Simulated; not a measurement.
# 64-atom supercell of rocksalt PbSe, part 3 of 3

PAW.

### 4 Single point with r²SCAN

Input file in.yaml:

```yaml
crystal:
  lattice:
    - [12.200000, 0.000000, 0.000000]
    - [0.000000, 12.200000, 0.000000]
    - [0.000000, 0.000000, 12.200000]
  atoms:
    - { symbol: Se, position: [0.250000, 0.000000, 0.000000] }
    - { symbol: Se, position: [0.250000, 0.000000, 0.500000] }
    - { symbol: Se, position: [0.250000, 0.500000, 0.000000] }
    - { symbol: Se, position: [0.250000, 0.500000, 0.500000] }
    - { symbol: Se, position: [0.750000, 0.000000, 0.000000] }
    - { symbol: Se, position: [0.750000, 0.000000, 0.500000] }
    - { symbol: Se, position: [0.750000, 0.500000, 0.000000] }
    - { symbol: Se, position: [0.750000, 0.500000, 0.500000] }
    - { symbol: Se, position: [0.000000, 0.250000, 0.000000] }
    - { symbol: Se, position: [0.000000, 0.250000, 0.500000] }
    - { symbol: Se, position: [0.000000, 0.750000, 0.000000] }
    - { symbol: Se, position: [0.000000, 0.750000, 0.500000] }
    - { symbol: Se, position: [0.500000, 0.250000, 0.000000] }
    - { symbol: Se, position: [0.500000, 0.250000, 0.500000] }
    - { symbol: Se, position: [0.500000, 0.750000, 0.000000] }
    - { symbol: Se, position: [0.500000, 0.750000, 0.500000] }
    - { symbol: Se, position: [0.000000, 0.000000, 0.250000] }
    - { symbol: Se, position: [0.000000, 0.000000, 0.750000] }
    - { symbol: Se, position: [0.000000, 0.500000, 0.250000] }
    - { symbol: Se, position: [0.000000, 0.500000, 0.750000] }
    - { symbol: Se, position: [0.500000, 0.000000, 0.250000] }
    - { symbol: Se, position: [0.500000, 0.000000, 0.750000] }
    - { symbol: Se, position: [0.500000, 0.500000, 0.250000] }
    - { symbol: Se, position: [0.500000, 0.500000, 0.750000] }
    - { symbol: Se, position: [0.250000, 0.250000, 0.250000] }
    - { symbol: Se, position: [0.250000, 0.250000, 0.750000] }
    - { symbol: Se, position: [0.250000, 0.750000, 0.250000] }
    - { symbol: Se, position: [0.250000, 0.750000, 0.750000] }
    - { symbol: Se, position: [0.750000, 0.250000, 0.250000] }
    - { symbol: Se, position: [0.750000, 0.250000, 0.750000] }
    - { symbol: Se, position: [0.750000, 0.750000, 0.250000] }
    - { symbol: Se, position: [0.750000, 0.750000, 0.750000] }
    - { symbol: Pb, position: [0.000000, 0.000000, 0.000000] }
    - { symbol: Pb, position: [0.000000, 0.000000, 0.500000] }
    - { symbol: Pb, position: [0.000000, 0.500000, 0.000000] }
    - { symbol: Pb, position: [0.000000, 0.500000, 0.500000] }
    - { symbol: Pb, position: [0.500000, 0.000000, 0.000000] }
    - { symbol: Pb, position: [0.500000, 0.000000, 0.500000] }
    - { symbol: Pb, position: [0.500000, 0.500000, 0.000000] }
    - { symbol: Pb, position: [0.500000, 0.500000, 0.500000] }
    - { symbol: Pb, position: [0.250000, 0.250000, 0.000000] }
    - { symbol: Pb, position: [0.250000, 0.250000, 0.500000] }
    - { symbol: Pb, position: [0.250000, 0.750000, 0.000000] }
    - { symbol: Pb, position: [0.250000, 0.750000, 0.500000] }
    - { symbol: Pb, position: [0.750000, 0.250000, 0.000000] }
    - { symbol: Pb, position: [0.750000, 0.250000, 0.500000] }
    - { symbol: Pb, position: [0.750000, 0.750000, 0.000000] }
    - { symbol: Pb, position: [0.750000, 0.750000, 0.500000] }
    - { symbol: Pb, position: [0.250000, 0.000000, 0.250000] }
    - { symbol: Pb, position: [0.250000, 0.000000, 0.750000] }
    - { symbol: Pb, position: [0.250000, 0.500000, 0.250000] }
    - { symbol: Pb, position: [0.250000, 0.500000, 0.750000] }
    - { symbol: Pb, position: [0.750000, 0.000000, 0.250000] }
    - { symbol: Pb, position: [0.750000, 0.000000, 0.750000] }
    - { symbol: Pb, position: [0.750000, 0.500000, 0.250000] }
    - { symbol: Pb, position: [0.750000, 0.500000, 0.750000] }
    - { symbol: Pb, position: [0.000000, 0.250000, 0.250000] }
    - { symbol: Pb, position: [0.000000, 0.250000, 0.750000] }
    - { symbol: Pb, position: [0.000000, 0.750000, 0.250000] }
    - { symbol: Pb, position: [0.000000, 0.750000, 0.750000] }
    - { symbol: Pb, position: [0.500000, 0.250000, 0.250000] }
    - { symbol: Pb, position: [0.500000, 0.250000, 0.750000] }
    - { symbol: Pb, position: [0.500000, 0.750000, 0.250000] }
    - { symbol: Pb, position: [0.500000, 0.750000, 0.750000] }
kpoints:
  mp_grid: { grid: [1, 1, 1] }
hamiltonian:
  xc: r2scan
scf:
  occupations: { method: fermi_dirac, width: 0.01 }
output:
  forces: true
  eigenvalues: true
  populations: true
  eigenstates: { kpoints: [[0, 0, 0]], e_range: [-6.0, 6.0], localisation: true }
  write_density: true
  write_potential: true
  elf: true
  volumetric_format: npy
```

On the command line:

```
$ dft run in.yaml --threads 11 --pin off --max-ram 112100MiB --runs-dir r --events-out ev --progress --plain --backend cuda --devices 0, --max-vram 75GiB
```

Output:

```text
Pseudopotentials: kind: paw
Functional definition: r2SCAN
  parameter k0 = 0.174
  parameter k1 = 0.065
  parameter a1 = 4.9479
  exchange = r2scan_x(k0 = k0, k1 = k1, a1 = a1)
  correlation = r2scan_c
Crystal: 64 atoms, lattice volume = 1815.848 Å³
Basis set: ecut = 500 eV, 46297 PW (Γ), exchange–correlation on 360×360×360 points (64 copies of the dense FFT grid, shifted against one another)
Bands: 576, of which v1, the nominal top of the filled ones, is band 480 counted from 1 (479 counted from 0)
Symmetry: 1536 space group operations
Space group: Fm-3m (ITA 225), of the structure as read, at distance tolerance 1.2e-4 Å
k-points: 1
Non-local potential: Se, projectors of the file, l = 0: 2, l = 1: 2, l = 2: 3, l = 3: 1
Non-local potential: Pb, projectors of the file, l = 0: 2, l = 1: 2, l = 2: 2, l = 3: 2
PAW form: soft (Blöchl's): semilocal exchange-correlation on the pseudo side does not see the compensation charge
PAW frozen core: Se, regenerated for the run's functional (the file was generated under x = pbe(κ = 0.804, μ = 0.2195149727645171), c = pbe(β = 0.06672455060314922))
PAW frozen core: Pb, regenerated for the run's functional (the file was generated under x = pbe(κ = 0.804, μ = 0.2195149727645171), c = pbe(β = 0.06672455060314922))
PAW one-centre angular grid: Se, 590 points (default); XC on 160 Gauss nodes
PAW one-centre angular grid: Pb, 590 points (default); XC on 160 Gauss nodes
Initial density: superposition of atomic densities (neutral atoms: chi_scale 0, normalization atom), corrected by the library's trained network
Initial wavefunctions: pseudopotential atomic-orbital guess
Functional: x = r2scan, c = r2scan; τ floored in thin density (d = 2e-4 eV/Å³)
SCF iter   1: F=—  HF=-556791.008850 eV  |F-HF|=—  |Δ(HF+E_count)|=         —  Δρ=9.69e-3  dr2=2.71e0  dr2_τ=2.53e-1  ethr=1.77e-3  ⟨swp⟩=6.0  Hψ=2267  notcnv=0  defer=22
preconditioner: auto → Resta (q_TF=auto, 2.453 Å⁻¹)  ε∞=3.1  [insulator: Δε(μ)=0.554 eV  Ē_g=15.155 eV  σ=0.010 eV  W_gap=1.00  n_scr=460 (ndim 8)  ℏωp=22.0 eV  f_vac=0.020  D(μ)=0.00/eV (n_scr^D=0)  ε∞_Penn≈3.1]
SCF iter   2: F=—  HF=-556790.902010 eV  |F-HF|=—  |Δ(HF+E_count)|=   1.07e-1  Δρ=4.33e-3  dr2=4.62e-1  dr2_τ=1.97e-2  ethr=2.82e-4  ⟨swp⟩=2.0  Hψ=840  notcnv=0  defer=72
SCF iter   3: F=—  HF=-556790.904063 eV  |F-HF|=—  |Δ(HF+E_count)|=   2.05e-3  Δρ=1.41e-3  dr2=3.95e-2  dr2_τ=1.34e-3  ethr=4.81e-5  ⟨swp⟩=2.0  Hψ=1008  notcnv=0  defer=72
SCF iter   4: F=—  HF=-556790.914848 eV  |F-HF|=—  |Δ(HF+E_count)|=   1.08e-2  Δρ=6.00e-4  dr2=3.38e-3  dr2_τ=1.70e-4  ethr=4.12e-6  ⟨swp⟩=3.0  Hψ=1008  notcnv=0  defer=72
SCF iter   5: F=—  HF=-556790.918294 eV  |F-HF|=—  |Δ(HF+E_count)|=   3.45e-3  Δρ=9.61e-5  dr2=1.36e-4  dr2_τ=4.50e-6  ethr=3.52e-7  ⟨swp⟩=2.0  Hψ=688  notcnv=0  defer=72
SCF iter   6: F=—  HF=-556790.919020 eV  |F-HF|=—  |Δ(HF+E_count)|=   7.25e-4  Δρ=1.70e-5  dr2=4.64e-6  dr2_τ=2.06e-7  ethr=1.42e-8  ⟨swp⟩=2.0  Hψ=824  notcnv=0  defer=72
SCF iter   7: F=—  HF=-556790.919023 eV  |F-HF|=—  |Δ(HF+E_count)|=   3.57e-6  Δρ=3.10e-6  dr2=2.43e-7  dr2_τ=3.15e-9  ethr=4.84e-10  ⟨swp⟩=2.0  Hψ=984  notcnv=0  defer=72
SCF iter   8: F=-556790.919023 eV  HF=-556790.919023 eV  |F-HF|=9.90e-9  |Δ(HF+E_count)|=   4.19e-9  Δρ=7.86e-7  dr2=1.71e-8  dr2_τ=2.44e-10  ethr=1.04e-11  ⟨swp⟩=20.0  Hψ=4900  notcnv=0
SCF 1 converged in 8 iterations: F = -556790.919023 eV  dr2 = 1.71e-8
NSCF: frozen V_eff on 1 k-points
SCF converged after 8 iterations
Free energy (F): -556790.919023 eV
Harris-Foulkes:  -556790.919023 eV  (|F-HF|=9.90e-9)
Internal energy: -556790.919023 eV  (E = F + TS)
E sigma→0 (E₀):  -556790.919023 eV
Fermi energy:    9.378148 eV
--- Per-component energies (eV) ---
  E_band       = -14055.877523
  E_kinetic    = 13035.111589
  E_local      = -112537.281775  (includes V_loc(G=0)·N_el)
  E_nonlocal   = -7838.769597
  E_hartree    = 52517.550940
  E_xc         = -9871.149735
  E_vxc        = -8089.384816  (∫ρ·V_xc dr)
  E_paw        = -395359.644634  (= ΣΔE_a)
  E_vpaw       = -4159.480133  (= ΣTr[D̂ρ^β])
  E_aug_tail   = -0.005714  (compensation charges beyond the density's cutoff)
  E_vtau       = 498.846158  (kinetic-family band-sum trace: ∫τ·v_τ [+ j·A + Jᵃ·Aᵃ] dr)
  E_ewald      = -96711.153526
  E_core_change = -25.576571  (= ΣΔE_core)
  E_smearing   = -0.000000  (= −TS)
  E_closure    = -0.000000  (closes the sum)
  Σ components = -556790.919023   (vs F -556790.919023, Δ=0.00e0)
--- Forces (eV/Å), atoms counted from 1 ---
  atom   1  Se    -0.00000000    -0.00000000    -0.00000000
  atom   2  Se    -0.00000000    -0.00000000     0.00000000
  atom   3  Se    -0.00000000     0.00000000     0.00000000
  atom   4  Se    -0.00000000     0.00000000     0.00000000
  atom   5  Se    -0.00000000     0.00000000    -0.00000000
  atom   6  Se    -0.00000000     0.00000000     0.00000000
  atom   7  Se    -0.00000000     0.00000000    -0.00000000
  atom   8  Se    -0.00000000     0.00000000    -0.00000000
  atom   9  Se    -0.00000000    -0.00000000    -0.00000000
  atom  10  Se    -0.00000000     0.00000000     0.00000000
  atom  11  Se    -0.00000000     0.00000000    -0.00000000
  atom  12  Se    -0.00000000     0.00000000     0.00000000
  atom  13  Se     0.00000000     0.00000000    -0.00000000
  atom  14  Se     0.00000000     0.00000000    -0.00000000
  atom  15  Se     0.00000000     0.00000000    -0.00000000
  atom  16  Se     0.00000000     0.00000000     0.00000000
  atom  17  Se    -0.00000000    -0.00000000    -0.00000000
  atom  18  Se    -0.00000000    -0.00000000    -0.00000000
  atom  19  Se    -0.00000000     0.00000000     0.00000000
  atom  20  Se    -0.00000000     0.00000000     0.00000000
  atom  21  Se     0.00000000     0.00000000    -0.00000000
  atom  22  Se    -0.00000000     0.00000000     0.00000000
  atom  23  Se    -0.00000000     0.00000000     0.00000000
  atom  24  Se     0.00000000     0.00000000     0.00000000
  atom  25  Se    -0.00000000    -0.00000000    -0.00000000
  atom  26  Se    -0.00000000    -0.00000000    -0.00000000
  atom  27  Se    -0.00000000     0.00000000    -0.00000000
  atom  28  Se    -0.00000000     0.00000000     0.00000000
  atom  29  Se     0.00000000     0.00000000    -0.00000000
  atom  30  Se     0.00000000     0.00000000     0.00000000
  atom  31  Se     0.00000000     0.00000000    -0.00000000
  atom  32  Se     0.00000000     0.00000000    -0.00000000
  atom  33  Pb     0.00000000     0.00000000    -0.00000000
  atom  34  Pb    -0.00000000     0.00000000     0.00000000
  atom  35  Pb    -0.00000000     0.00000000    -0.00000000
  atom  36  Pb    -0.00000000     0.00000000     0.00000000
  atom  37  Pb     0.00000000     0.00000000    -0.00000000
  atom  38  Pb    -0.00000000     0.00000000     0.00000000
  atom  39  Pb     0.00000000     0.00000000    -0.00000000
  atom  40  Pb    -0.00000000     0.00000000    -0.00000000
  atom  41  Pb     0.00000000     0.00000000     0.00000000
  atom  42  Pb     0.00000000     0.00000000    -0.00000000
  atom  43  Pb     0.00000000     0.00000000    -0.00000000
  atom  44  Pb     0.00000000     0.00000000     0.00000000
  atom  45  Pb     0.00000000     0.00000000    -0.00000000
  atom  46  Pb     0.00000000     0.00000000    -0.00000000
  atom  47  Pb    -0.00000000     0.00000000    -0.00000000
  atom  48  Pb    -0.00000000     0.00000000    -0.00000000
  atom  49  Pb    -0.00000000     0.00000000    -0.00000000
  atom  50  Pb    -0.00000000     0.00000000     0.00000000
  atom  51  Pb     0.00000000     0.00000000     0.00000000
  atom  52  Pb     0.00000000     0.00000000     0.00000000
  atom  53  Pb     0.00000000     0.00000000    -0.00000000
  atom  54  Pb     0.00000000     0.00000000     0.00000000
  atom  55  Pb     0.00000000     0.00000000     0.00000000
  atom  56  Pb     0.00000000     0.00000000    -0.00000000
  atom  57  Pb     0.00000000     0.00000000    -0.00000000
  atom  58  Pb     0.00000000     0.00000000     0.00000000
  atom  59  Pb     0.00000000     0.00000000    -0.00000000
  atom  60  Pb     0.00000000     0.00000000    -0.00000000
  atom  61  Pb     0.00000000     0.00000000    -0.00000000
  atom  62  Pb     0.00000000     0.00000000     0.00000000
  atom  63  Pb    -0.00000000     0.00000000    -0.00000000
  atom  64  Pb    -0.00000000     0.00000000     0.00000000
  max |Σ_I F_I| component: 8.24e-26 eV/Å
--- Band table (eV) ---
  k-point 0: bands = [... 468 lower levels ..., "8.3159", "8.3159", "8.3159", "8.3159", "8.3159", "8.3159", "8.3159", "8.3159", "9.1189", "9.1189", "9.1189", "9.1189", "9.6374", "9.6374", "9.6374", "9.6374", "10.7393", "10.7393", "10.7393", "10.7393", "10.7393", "10.7393", "10.7393", "10.7393", ... 84 higher levels ...]
--- Löwdin populations: 64 sites ---
  site symbol       q [e]
     0     Se     16.5275
     1     Se     16.5275
     2     Se     16.5275
     3     Se     16.5275
     4     Se     16.5275
     5     Se     16.5275
     6     Se     16.5275
     7     Se     16.5275
     8     Se     16.5275
     9     Se     16.5275
    10     Se     16.5275
    11     Se     16.5275
    12     Se     16.5275
    13     Se     16.5275
    14     Se     16.5275
    15     Se     16.5275
    16     Se     16.5275
    17     Se     16.5275
    18     Se     16.5275
    19     Se     16.5275
    20     Se     16.5275
    21     Se     16.5275
    22     Se     16.5275
    23     Se     16.5275
    24     Se     16.5275
    25     Se     16.5275
    26     Se     16.5275
    27     Se     16.5275
    28     Se     16.5275
    29     Se     16.5275
    30     Se     16.5275
    31     Se     16.5275
    32     Pb     13.4083
    33     Pb     13.4083
    34     Pb     13.4083
    35     Pb     13.4083
    36     Pb     13.4083
    37     Pb     13.4083
    38     Pb     13.4083
    39     Pb     13.4083
    40     Pb     13.4083
    41     Pb     13.4083
    42     Pb     13.4083
    43     Pb     13.4083
    44     Pb     13.4083
    45     Pb     13.4083
    46     Pb     13.4083
    47     Pb     13.4083
    48     Pb     13.4083
    49     Pb     13.4083
    50     Pb     13.4083
    51     Pb     13.4083
    52     Pb     13.4083
    53     Pb     13.4083
    54     Pb     13.4083
    55     Pb     13.4083
    56     Pb     13.4083
    57     Pb     13.4083
    58     Pb     13.4083
    59     Pb     13.4083
    60     Pb     13.4083
    61     Pb     13.4083
    62     Pb     13.4083
    63     Pb     13.4083
  spilling = 0.002141 (of n_electrons = 960.000000)
```

It took 6.4 s on 1 × NVIDIA H100 80GB HBM3 with 11 threads of AMD EPYC 7R13, shared host; peak host memory 4.2 GiB.

At the Γ point alone the filled levels end at 9.119 eV and the empty ones begin at 9.637 eV, a spacing of 0.52 eV.

The states next to the gap (eigenstates.tsv), from the top filled level:

```csv
level (eV),spin,filling,atoms sharing it,main element,its share,largest atom
0.00,both,2.00,43.8,Se,0.68,–
0.00,both,2.00,48.0,Se,0.68,–
0.00,both,2.00,52.1,Se,0.68,–
0.00,both,2.00,53.1,Se,0.68,–
0.52,both,0.00,51.5,Pb,0.62,–
0.52,both,0.00,55.6,Pb,0.62,–
0.52,both,0.00,56.1,Pb,0.62,–
0.52,both,0.00,59.6,Pb,0.62,–
```

The forces are under 0.005 eV/Å at this level too; no stress was asked, so this says nothing of the cell.

Density in a lattice plane of the grid's cell (edges 12.20 and 12.20 Å, at 0.000 of the third edge), which holds Se and Pb.

Ten even steps from ' ' (0.06 e/Å³) to '@' (41.41 e/Å³):
```
                                                
                                                
                                                
                                                
@@..      ..::..      ..@@..      ..::..      ..
                                                
                                                
                                                
                                                
::..      ..@@..      ..::..      ..@@..      ..
                                                
                                                
                                                
                                                
@@..      ..::..      ..@@..      ..::..      ..
                                                
                                                
                                                
                                                
::..      ..@@..      ..::..      ..@@..      ..
```
Columns run along the first of these edges and rows up along the second, over one cell in 24 and 20 even steps from the bottom left corner. Atoms in the plane (fractional): Se at (0.25, 0.00), Se at (0.25, 0.50), Se at (0.75, 0.00), Se at (0.75, 0.50), Se at (0.00, 0.25), Se at (0.00, 0.75), Se at (0.50, 0.25), Se at (0.50, 0.75), Pb at (0.00, 0.00), Pb at (0.00, 0.50), Pb at (0.50, 0.00), Pb at (0.50, 0.50), Pb at (0.25, 0.25), Pb at (0.25, 0.75), Pb at (0.75, 0.25), Pb at (0.75, 0.75).

ELF in the same plane.

Values, 12 rows by 12 columns:
```
0.39 0.19 0.57 0.77 0.57 0.19 0.39 0.19 0.57 0.77 0.57 0.19
0.77 0.57 0.18 0.38 0.18 0.57 0.77 0.57 0.18 0.38 0.18 0.57
0.10 0.77 0.38 0.00 0.38 0.77 0.10 0.77 0.38 0.00 0.38 0.77
0.77 0.57 0.18 0.38 0.18 0.57 0.77 0.57 0.18 0.38 0.18 0.57
0.39 0.19 0.57 0.77 0.57 0.19 0.39 0.19 0.57 0.77 0.57 0.19
0.00 0.39 0.77 0.10 0.77 0.39 0.00 0.39 0.77 0.10 0.77 0.39
0.39 0.19 0.57 0.77 0.57 0.19 0.39 0.19 0.57 0.77 0.57 0.19
0.77 0.57 0.18 0.38 0.18 0.57 0.77 0.57 0.18 0.38 0.18 0.57
0.10 0.77 0.38 0.00 0.38 0.77 0.10 0.77 0.38 0.00 0.38 0.77
0.77 0.57 0.18 0.38 0.18 0.57 0.77 0.57 0.18 0.38 0.18 0.57
0.39 0.19 0.57 0.77 0.57 0.19 0.39 0.19 0.57 0.77 0.57 0.19
0.00 0.39 0.77 0.10 0.77 0.39 0.00 0.39 0.77 0.10 0.77 0.39
```
Columns run along the first of these edges and rows up along the second, over one cell in 12 and 12 even steps from the bottom left corner. Atoms in the plane (fractional): Se at (0.25, 0.00), Se at (0.25, 0.50), Se at (0.75, 0.00), Se at (0.75, 0.50), Se at (0.00, 0.25), Se at (0.00, 0.75), Se at (0.50, 0.25), Se at (0.50, 0.75), Pb at (0.00, 0.00), Pb at (0.00, 0.50), Pb at (0.50, 0.00), Pb at (0.50, 0.50), Pb at (0.25, 0.25), Pb at (0.25, 0.75), Pb at (0.75, 0.25), Pb at (0.75, 0.75).

Both are smooth fields of the valence electrons: close to the nuclei they are not physical.

The highest ELF values outside the cores: 0.80 in the shell around Se, 0.9 Å from Se.

### 5 What came out

What follows sums up all 3 parts. Changes of volume or cell count from the first structure of part 1.

| level | time | k points | top filled to lowest empty (eV) | energy (eV/atom) | pressure (GPa) |
| --- | --- | --- | --- | --- | --- |
| PBEsol, relaxation | 3.7 s (GPU) | (¼, ¼, ¼) | 1.38 | -8590.1166 | -0.02 |
| HSE06 | 44 s (GPU) | Γ | 0.71 | -8690.5600 | - |
| r²SCAN | 6.4 s (GPU) | Γ | 0.52 | -8699.8581 | - |

| quantity | value |
| --- | --- |
| relaxation | 2 recorded steps, 0.00 eV gained |
| largest shift | 0.00 Å |
| relaxed cell | a = 12.200 Å, b = 12.200 Å, c = 12.200 Å, α = 90.00°, β = 90.00°, γ = 90.00° |

**In words.** The atoms kept their fractional positions, and energy and volume hardly changed. At the same k points, r²SCAN gives a spacing 0.19 eV smaller than the 0.71 eV of HSE06. Rows on different k points differ by sampling as well as by level. The HSE06 single point took about 6.9 times as long as the r²SCAN one on the same kind of device. No spin–orbit coupling is included; with elements this heavy it would shift the edges. With one k point the spacing samples only the states that fold onto it, so it can exceed the gap over the zone.
